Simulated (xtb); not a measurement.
# A workflow on C2H7AlO (SMILES CC[O][AlH2]), part 2 of 2

xtb 6.7.1.

**3. Vibrational wavenumbers at GFN2-xTB (run 2)**

Contents of input.inp:

```
$chrg 0
$spin 0
$end
```

Contents of struc.xyz:

```xyz
11
start
C     -1.31639700     0.88607000     0.14117000
C     -0.08799500     0.38032400     0.88533700
O      0.70573500    -0.42602800     0.05703000
Al     1.56032900    -1.35712000    -0.98889900
H     -1.91124100     0.04368700    -0.20457500
H     -1.92081900     1.50685100     0.79728000
H     -1.01015400     1.47188500    -0.72295500
H     -0.39537800    -0.20835600     1.75749700
H      0.51451200     1.22754900     1.23189400
H      2.97209500    -0.92459000    -1.40161500
H      0.95461100    -2.65697300    -1.53156400
```

Run with:

```
$ xtb struc.xyz --gfn 2 -I input.inp --hess > out.txt
```

Standard output, cut to the lines that bear on the results:

```text
* xtb version 6.7.1
[...]
          :  # basis functions                  29          :
[...]
          :  # electrons                        24          :
[...]
          :  Hamiltonian                  GFN2-xTB          :
[...]
          :  net charge                          0          :
          :  unpaired electrons                  0          :
[...]
   *** convergence criteria satisfied after 12 iterations ***
[...]
         ::                     SUMMARY                     ::
         :::::::::::::::::::::::::::::::::::::::::::::::::::::
         :: total energy             -13.057237075756 Eh    ::
         :: gradient norm              0.000170094807 Eh/a0 ::
         :: HOMO-LUMO gap              5.001250218267 eV    ::
         ::.................................................::
         :: SCC energy               -13.195081778182 Eh    ::
         :: -> isotropic ES            0.044661831927 Eh    ::
         :: -> anisotropic ES          0.008223203046 Eh    ::
         :: -> anisotropic XC         -0.004499953801 Eh    ::
         :: -> dispersion             -0.004720166962 Eh    ::
         :: repulsion energy           0.137844702426 Eh    ::
         :: add. restraining           0.000000000000 Eh    ::
         :: total charge              -0.000000000000 e     ::
         :::::::::::::::::::::::::::::::::::::::::::::::::::::
[...]
        12        2.0000           -0.3990302             -10.8582 (HOMO)
        13                         -0.2152379              -5.8569 (LUMO)
[...]
molecular dipole:
                 x           y           z       tot (Debye)
 q only:       -0.456       0.398       0.312
   full:       -0.426       0.387       0.328       1.683
Molecule has no symmetry elements
[...]
          | TOTAL ENERGY              -13.057237075758 Eh   |
          | TOTAL ENTHALPY            -12.968911164250 Eh   |
          | TOTAL FREE ENERGY         -13.004295654005 Eh   |
          | GRADIENT NORM               0.000170011796 Eh/α |
[...]
```

Standard error:

```text
normal termination of xtb
```

Run time: 0.24 s. Hardware: 1 thread of Intel Xeon Platinum 8375C at 2.90GHz (Ice Lake), shared host.

**4. Vibrational wavenumbers at GFN2-xTB (run 3)**

Contents of xtb.inp:

```
$thermo
   temp=50.0,100.0,200.0,300.0,400.0,500.0
$end
```

Contents of start.xyz:

```xyz
11

C     -1.31639700     0.88607000     0.14117000
C     -0.08799500     0.38032400     0.88533700
O      0.70573500    -0.42602800     0.05703000
Al     1.56032900    -1.35712000    -0.98889900
H     -1.91124100     0.04368700    -0.20457500
H     -1.92081900     1.50685100     0.79728000
H     -1.01015400     1.47188500    -0.72295500
H     -0.39537800    -0.20835600     1.75749700
H      0.51451200     1.22754900     1.23189400
H      2.97209500    -0.92459000    -1.40161500
H      0.95461100    -2.65697300    -1.53156400
```

Run with:

```
$ xtb start.xyz -I xtb.inp --hess --gfn 2 --parallel 1 > xtb.out
```

Standard output, cut to the lines that bear on the results:

```text
* xtb version 6.7.1
[...]
          :  # basis functions                  29          :
[...]
          :  # electrons                        24          :
[...]
          :  Hamiltonian                  GFN2-xTB          :
[...]
          :  net charge                          0          :
          :  unpaired electrons                  0          :
[...]
   *** convergence criteria satisfied after 12 iterations ***
[...]
         ::                     SUMMARY                     ::
         :::::::::::::::::::::::::::::::::::::::::::::::::::::
         :: total energy             -13.057237075756 Eh    ::
         :: gradient norm              0.000170094807 Eh/a0 ::
         :: HOMO-LUMO gap              5.001250218267 eV    ::
         ::.................................................::
         :: SCC energy               -13.195081778182 Eh    ::
         :: -> isotropic ES            0.044661831927 Eh    ::
         :: -> anisotropic ES          0.008223203046 Eh    ::
         :: -> anisotropic XC         -0.004499953801 Eh    ::
         :: -> dispersion             -0.004720166962 Eh    ::
         :: repulsion energy           0.137844702426 Eh    ::
         :: add. restraining           0.000000000000 Eh    ::
         :: total charge              -0.000000000000 e     ::
         :::::::::::::::::::::::::::::::::::::::::::::::::::::
[...]
        12        2.0000           -0.3990302             -10.8582 (HOMO)
        13                         -0.2152379              -5.8569 (LUMO)
[...]
molecular dipole:
                 x           y           z       tot (Debye)
 q only:       -0.456       0.398       0.312
   full:       -0.426       0.387       0.328       1.683
Molecule has no symmetry elements
[...]
          | TOTAL ENERGY              -13.057237075758 Eh   |
          | TOTAL ENTHALPY            -12.960486297981 Eh   |
          | TOTAL FREE ENERGY         -13.030436442976 Eh   |
          | GRADIENT NORM               0.000170011796 Eh/α |
[...]
```

Standard error:

```text
normal termination of xtb
```

It took 0.24 s on 1 thread of Intel Xeon Platinum 8375C at 2.90GHz (Ice Lake), shared host.

**5. Summary of results**

This closing draws on all 2 parts.

| quantity | value |
| --- | --- |
| run 1, GFN2-xTB: total energy at the end | -13.05724 Eh |
| run 1, GFN2-xTB: dipole moment | 1.68 D |
| run 1, GFN2-xTB: HOMO energy | -10.86 eV |
| run 1, GFN2-xTB: LUMO energy | -5.86 eV |
| run 1, GFN2-xTB: HOMO–LUMO gap | 5.00 eV |
| run 1, GFN2-xTB: dispersion energy | -12.39 kJ/mol |
| run 1, GFN2-xTB: mean polarisability (D4 model) | 59.3 bohr³ |
| run 2, GFN2-xTB: lowest harmonic wavenumber | 24i cm⁻¹ (imaginary) |
| run 2, GFN2-xTB: highest harmonic wavenumber | 3044 cm⁻¹ |

The optimisation (run 1, GFN2-xTB) took 23 steps and changed the energy by -0.424 eV. Mulliken charges (run 1, GFN2-xTB) run from -0.32 on O3 to +0.38 on Al4. 1 mode is imaginary (lowest 24i cm⁻¹); so small a value may be numerical noise or a very soft motion. Mulliken charges (run 2, GFN2-xTB) run from -0.32 on O3 to +0.38 on Al4. Mulliken charges (run 3, GFN2-xTB) run from -0.32 on O3 to +0.38 on Al4.
